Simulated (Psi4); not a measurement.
**FRb (RbF): r2SCAN/def2-SV(P) (core potential, sweep point 1)**

Aim: the vertical ionisation energy of FRb (RbF) at r2SCAN/def2-SV(P) (core potential, sweep point 1), from 2 runs. 

The calculation is run with Psi4 1.11.

## (1) The structure to begin with

FRb: 2 atoms, total charge 0, spin state singlet. As SMILES, `[F][Rb]`. The shape comes from GFN2-xTB, which is rough for such elements, and wasn't checked as a minimum.

Bond lengths: F1–Rb2 2.198 Å.

## (2) The energy at r2SCAN/def2-SV(P) (core potential, sweep point 1)

The input, frb.in:

```
memory 1600 mb

molecule {
  F      0.000000     0.000000     0.000000
  Rb     0.000000     0.000000     2.197590
  symmetry c1
}

set basis def2-SV(P)
set reference rks
set puream true
set scf_type pk
set dft_radial_points 99
set dft_spherical_points 590

energy("r2scan")
print_variables()
```

On the command line:

```console
$ psi4 frb.in frb.out -n 1
```

frb.out:

```text
Psi4 1.11 release

   => Loading Basis Set <=

    Name: DEF2-SV(P)
    Role: ORBITAL
    Keyword: BASIS

    !!!  WARNING: ECP capability is in beta. Please check occupations closely.  !!!

         ---------------------------------------------------------
                                   SCF
                              RKS Reference
                        1 Threads,   1525 MiB Core
         ---------------------------------------------------------

  ==> Geometry <==

    Molecular point group: c1
    Full point group: C_inf_v

    Geometry (in Angstrom), charge = 0, multiplicity = 1:

       Center              X                  Y                   Z               Mass
    ------------   -----------------  -----------------  -----------------  -----------------
         F            0.000000000000     0.000000000000    -1.795793990957    18.998403162730
         RB           0.000000000000     0.000000000000     0.401796009043    84.911789737900

  Running in c1 symmetry.

  Rotational constants: A = ************  B =      0.22484  C =      0.22484 [cm^-1]
  Rotational constants: A = ************  B =   6740.57454  C =   6740.57454 [MHz]
  Nuclear repulsion =   19.504709278923730

  Charge       = 0
  Multiplicity = 1
  Electrons    = 18
  Nalpha       = 9
  Nbeta        = 9

  ==> Algorithm <==

[... 120 lines left out ...]
   @RKS iter SAD:  -123.11361488037387   -1.23114e+02   0.00000e+00
[... 2 lines left out ...]
   @RKS iter   3:  -123.84924953096574   -1.20483e+01   2.28346e-03 ADIIS/DIIS
[... 2 lines left out ...]
   @RKS iter   6:  -123.85761748991675   -8.74196e-05   6.65810e-05 DIIS
[... 2 lines left out ...]
  Energy and wave function converged.
[... 33 lines left out ...]
    Nuclear Repulsion Energy =             19.5047092789237304
[... 2 lines left out ...]
    DFT Exchange-Correlation Energy =     -14.3190993115472178
[... 2 lines left out ...]
    Total Energy =                       -123.8576201457461963
[... 16 lines left out ...]
 Dipole Z            :         26.7852273          -23.7084696            3.0767576
[... 2 lines left out ...]
 ------------------------------------------------------------------------------------

	total time  =          8 seconds =       0.13 minutes

  Variable Map:
  ----------------------------------------------------------------------------
  "CURRENT ENERGY"              =>    -123.857620145746
  "CURRENT REFERENCE ENERGY"    =>    -123.857620145746
  "DD SOLVATION ENERGY"         =>       0.000000000000
  "DFT FUNCTIONAL TOTAL ENERGY" =>    -123.857620145746
  "DFT TOTAL ENERGY"            =>    -123.857620145746
  "DFT VV10 ENERGY"             =>       0.000000000000
  "DFT XC ENERGY"               =>     -14.319099311547
  "GRID ELECTRONS ALPHA"        =>       9.000003116110
  "GRID ELECTRONS BETA"         =>       9.000003116110
  "GRID ELECTRONS TOTAL"        =>      18.000006232219
  "NUCLEAR REPULSION ENERGY"    =>      19.504709278924
  "ONE-ELECTRON ENERGY"         =>    -220.449890693099
  "PCM POLARIZATION ENERGY"     =>       0.000000000000
  "PE ENERGY"                   =>       0.000000000000
  "SCF ITERATION ENERGY"        =>    -123.857620145746
  "SCF ITERATIONS"              =>       8.000000000000
  "SCF TOTAL ENERGY"            =>    -123.857620145746
  "TWO-ELECTRON ENERGY"         =>      91.406660579977
  "XC GRID RADIAL POINTS"       =>      99.000000000000
  "XC GRID SPHERICAL POINTS"    =>     590.000000000000
  "XC GRID TOTAL POINTS"        =>  111385.000000000000

  Array Variable Map:
  ----------------------------------------------------------------------------
  "CURRENT DIPOLE"              =>      -0.000000000000 ... 3.076757604699 1 by 3
  "SCF DIPOLE"                  =>      -0.000000000000 ... 3.076757604699 1 by 3
  "SCF TOTAL ENERGIES"          =>    -123.113614880374 ... -123.857620145746 1 by 9

    Psi4 run time: 0:00:07.73
```

Wall time 9.9 s (1 thread of AMD EPYC 7R43 (Zen 3), shared host); peak memory 0.47 GiB.

## (3) The doublet cation

The input, job.in:

```
memory 1600 MB

molecule {
  1 2
  F      0.000000     0.000000     0.000000
  Rb     0.000000     0.000000     2.197590
  units angstrom
  symmetry c1
}

set {
  basis                def2-SV(P)
  reference            uks
  puream               true
  scf_type             pk
  dft_radial_points    99
  dft_spherical_points 590
  maxiter              150
}

energy("r2scan")
```

On the command line:

```console
$ psi4 -n 1 job.in job.out
```

job.out, shortened:

```text
[...]
    !!!  WARNING: ECP capability is in beta. Please check occupations closely.  !!!
[...]
  Running in c1 symmetry.
[...]
  Nuclear repulsion =   19.504709278923730
[...]
  Multiplicity = 2
[...]
  Nalpha       = 9
  Nbeta        = 8
[...]
   @UKS iter   2:  -123.52558117905927   -1.43666e-02   1.58477e-03 ADIIS/DIIS
[...]
   @UKS iter   6:  -123.52789601192028   -4.06586e-07   6.01277e-06 DIIS
[...]
   @S^2 Expected:                7.500000000E-01
[...]
  @UKS Final Energy:  -123.52789604042650
   => Energetics <=
    Nuclear Repulsion Energy =             19.5047092789237304
    One-Electron Energy =                -213.6862018248654067
    Two-Electron Energy =                  84.6211640084871988
    DFT Exchange-Correlation Energy =     -13.9675675029720292
    Empirical Dispersion Energy =           0.0000000000000000
    VV10 Nonlocal Energy =                  0.0000000000000000
    Total Energy =                       -123.5278960404264978
[...]
 Multipole Moments:
 ------------------------------------------------------------------------------------
     Multipole            Electronic (a.u.)      Nuclear  (a.u.)        Total (a.u.)
 ------------------------------------------------------------------------------------
 L = 1.  Multiply by 2.5417464519 to convert [e a0] to [Debye]
 Dipole X            :         -0.0000000            0.0000000           -0.0000000
 Dipole Y            :          0.0000000            0.0000000            0.0000000
 Dipole Z            :         24.4497664          -23.7084696            0.7412968
 Magnitude           :                                                    0.7412968
[...]
```

Wall time 10 s (1 thread of AMD EPYC 7R43 (Zen 3), shared host); peak memory 0.47 GiB.

## (4) Results

Level: r2SCAN/def2-SV(P) (core potential, sweep point 1).

| quantity | value |
| --- | --- |
| singlet FRb: total energy | -123.85762 Eh |
| singlet FRb: dipole moment | 7.82 D |
| singlet FRb: HOMO energy | -4.19 eV |
| singlet FRb: LUMO energy | -0.91 eV |
| singlet FRb: HOMO–LUMO gap | 3.28 eV |
| doublet cation: total energy | -123.52790 Eh |
| doublet cation: HOMO energy (highest over α and β) | -16.60 eV |
| doublet cation: LUMO energy (lowest over α and β) | -13.89 eV |
| doublet cation: ⟨S²⟩ | 0.752 |
| vertical ionisation energy (to the doublet cation) | 8.972 eV |

What this shows: Removing an electron at fixed nuclei costs 8.97 eV (207 kcal/mol). The negative HOMO energy of the first species, 4.19 eV, lies 4.78 eV below that difference.
